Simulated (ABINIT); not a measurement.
The system is Pa.

```
CELL_PARAMETERS angstrom
-1.96250 1.96250 1.61900
1.96250 -1.96250 1.61900
1.96250 1.96250 -1.61900
ATOMIC_POSITIONS crystal
Pa 0.00000 0.00000 0.00000
```

Base run:

```yaml
Program: ABINIT 10.8.3 (patched build)
Functional: LDA
Potentials_or_basis: PseudoDojo NC SR LDA v0.4.1 standard with unnamed-code NC actinides
Cutoff: 1796 eV
k_mesh: 8 × 8 × 8
Occupations: fermi-dirac, width 0.05 eV
Spin: no spin polarisation
```

Its results: band gap on the k mesh none (metal or under the smearing width); pressure -8.3 GPa.

Q: The run is repeated on the same cell with these changes: k mesh from 8 × 8 × 8 to 16 × 16 × 16; occupations from fermi-dirac, width 0.05 eV to fermi-dirac, width 0.136 eV. What comes out?

A: Band gap on the k mesh none (metal or under the smearing width); pressure -7.6 GPa.

Caveats: spin-orbit coupling is left out, which moves the levels of the heavy elements.

Timing: of two timed runs behind this, the shorter took 6.3 min of wall time and the longer 40 min, on 4 MPI ranks of AMD EPYC 7571. Of these: LDA single point, 6.3 min. The hosts were shared with other jobs, which can slow a run.
